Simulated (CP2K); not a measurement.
# C2H4S2Si (SMILES C1=CS[SiH2]S1), run twice

Aim: a single-point energy of C2H4S2Si at IPEA1-xTB.

The calculation is run with CP2K 2026.2.

5 further runs of the same task are left out: 5 set aside as unsound or not needed.

## Step 1: The molecule

The species is C2H4S2Si (9 atoms), meant as a singlet with charge 0. SMILES: `C1=CS[SiH2]S1`. Geometry: relaxed at GFN2-xTB. This is one conformer, not always the lowest.

Bond lengths: C1–C2 1.327 Å, C2–S3 1.751 Å, S3–Si4 2.146 Å, C1–S5 1.751 Å, Si4–S5 2.146 Å, C1–H6 1.076 Å, C2–H7 1.076 Å, Si4–H8 1.453 Å, Si4–H9 1.453 Å. Some angles: C1–C2–S3 123.6°, C2–C1–S5 123.6°, C2–S3–Si4 96.8°, S3–Si4–S5 99.1°, C1–S5–Si4 96.8°, C1–C2–H7 122.6°, S3–C2–H7 113.8°, C2–C1–H6 122.6°, S5–C1–H6 113.7°, S3–Si4–H8 110.5°.

## Step 2: Try one

mol.inp

```
&GLOBAL
    PROJECT_NAME mol
    RUN_TYPE ENERGY
    PRINT_LEVEL MEDIUM
&END
&FORCE_EVAL
    METHOD Quickstep
    &DFT
        ! Quickstep
        &QS
            METHOD XTB
            EPS_DEFAULT 1.0E-10
            &XTB
                GFN_TYPE TBLITE
                &TBLITE
                    METHOD IPEA1
                &END
                CHECK_ATOMIC_CHARGES F
            &END
        &END
        &POISSON
            PERIODIC NONE
            POISSON_SOLVER ANALYTIC
        &END
        &SCF
            SCF_GUESS ATOMIC
            EPS_SCF 1.0E-07
            MAX_SCF 150
            ADDED_MOS 2
            &DIAGONALIZATION
                ALGORITHM STANDARD
            &END
            &MIXING
                METHOD DIRECT_P_MIXING
                ALPHA 0.4
            &END
        &END
        &PRINT
            &MOMENTS
                PERIODIC F
                REFERENCE COM
                MAX_MOMENT 1
            &END
            &MO ON
                ENERGIES T
                OCCUPATION_NUMBERS T
                NDIGITS 6
                &EACH
                    QS_SCF 0
                &END
                ADD_LAST NUMERIC
            &END
            &HIRSHFELD OFF
            &END
        &END
    &END
    &SUBSYS
        &CELL
            ABC [Ang] 16 16 15.8
            PERIODIC NONE
        &END
        &COORD
            SCALED T
            C    0.49960812   0.57089906   0.42116139
            C    0.56246500   0.52086469   0.44202722
            S    0.55152062   0.43340281   0.50769620
            Si   0.41991062   0.44647031   0.53029114
            S    0.39686562   0.55657594   0.45637152
            H    0.50746438   0.62443906   0.38067911
            H    0.62528563   0.53060469   0.41976646
            H    0.37471438   0.37556094   0.49555000
            H    0.40393438   0.46260594   0.61932089
        &END
    &END
&END
```

Launch:

```sh
$ OMP_NUM_THREADS=1 cp2k.psmp mol.inp > mol.out
```

The program printed:

```text
*******************************************************************************
 *   ___                                                                       *
 *  /   \                                                                      *
 * [ABORT]                                                                     *
 *  \___/                            Unknown unit: Ang                         *
 *    |                                                                        *
 *  O/|                                                                        *
 * /| |                                                                        *
 * / \                                                   common/cp_units.F:384 *
 *******************************************************************************

 ===== Routine Calling Stack =====

            6 val_create_parsing
            5 section_vals_parse
            4 section_vals_parse
            3 section_vals_parse
            2 section_vals_parse
            1 read_input
```

It took 0.78 s on 1 thread of Intel Xeon 6975P-C (Granite Rapids), shared host; peak memory 0.16 GiB.

## Step 3: Reading the log

The input was rejected.

The log says `\___/                            Unknown unit: Ang`. What is wrong: the input holds a word that the program doesn't know.

## Step 4: Try two

qs.inp

```
&GLOBAL
  PROJECT_NAME qs
  RUN_TYPE ENERGY
  PRINT_LEVEL MEDIUM
&END GLOBAL

&FORCE_EVAL
  METHOD Quickstep
  &DFT
    &QS
      METHOD XTB
      EPS_DEFAULT 1.0E-10
      &XTB
        GFN_TYPE TBLITE
        &TBLITE
          METHOD IPEA1
        &END TBLITE
        CHECK_ATOMIC_CHARGES F
      &END XTB
    &END QS
    &POISSON
      PERIODIC NONE
      POISSON_SOLVER ANALYTIC
    &END POISSON
    &SCF
      SCF_GUESS ATOMIC
      EPS_SCF 1.0E-07
      MAX_SCF 150
      ADDED_MOS 2
      &DIAGONALIZATION
        ALGORITHM STANDARD
      &END DIAGONALIZATION
      &MIXING
        METHOD DIRECT_P_MIXING
        ALPHA 0.4
      &END MIXING
    &END SCF
    &PRINT
      &MOMENTS
        PERIODIC F
        REFERENCE COM
        MAX_MOMENT 1
      &END MOMENTS
      &MO ON
        ENERGIES T
        OCCUPATION_NUMBERS T
        NDIGITS 6
        &EACH
          QS_SCF 0
        &END EACH
        ADD_LAST NUMERIC
      &END MO
      &HIRSHFELD OFF
      &END HIRSHFELD
    &END PRINT
  &END DFT
  &SUBSYS
    &CELL
      ABC 16 16 15.8
      PERIODIC NONE
    &END CELL
    &COORD
      SCALED T
      C    0.49960812   0.57089906   0.42116139
      C    0.56246500   0.52086469   0.44202722
      S    0.55152062   0.43340281   0.50769620
      Si   0.41991062   0.44647031   0.53029114
      S    0.39686562   0.55657594   0.45637152
      H    0.50746438   0.62443906   0.38067911
      H    0.62528563   0.53060469   0.41976646
      H    0.37471438   0.37556094   0.49555000
      H    0.40393438   0.46260594   0.61932089
    &END COORD
  &END SUBSYS
&END FORCE_EVAL
```

Launch:

```sh
$ OMP_NUM_THREADS=1 cp2k.psmp -i qs.inp > qs.out 2>&1
```

The program printed:

```text
CP2K| version string:                                       CP2K version 2026.2
[...]
 GLOBAL| Method name                                                        CP2K
[...]
 GLOBAL| Run type                                                         ENERGY
[...]
                             - Atoms:                                          9
[...]
                             - Spherical basis functions:                     45
[...]
 Number of electrons:                                                         28
[...]
  *** SCF run converged in    15 steps ***
[...]
  Fermi energy:                                                -0.26260766988758
[...]
 TB_DIPOLE| Moment [Debye]          0.45365390       0.40894323      -0.39740640
 TB_DIPOLE| Derivative [a.u.]       0.00000000       0.00000000       0.00000000
[...]
 ENERGY| Total FORCE_EVAL ( QS ) energy [hartree]            -16.545988083656187
[...]
```

Wall time 0.84 s (1 thread of Intel Xeon 6975P-C (Granite Rapids), shared host); peak memory 0.19 GiB.

## Step 5: Outcome

At IPEA1-xTB:

```
                                 quantity         value
                             total energy  -16.54599 Eh
dipole moment (from atomic charges alone)        0.73 D
                              HOMO energy     -10.58 eV
                              LUMO energy      -6.25 eV
                            HOMO–LUMO gap       4.33 eV
```

What this shows: The dipole comes from point charges on the atoms alone, without atomic dipoles, so it is partial.
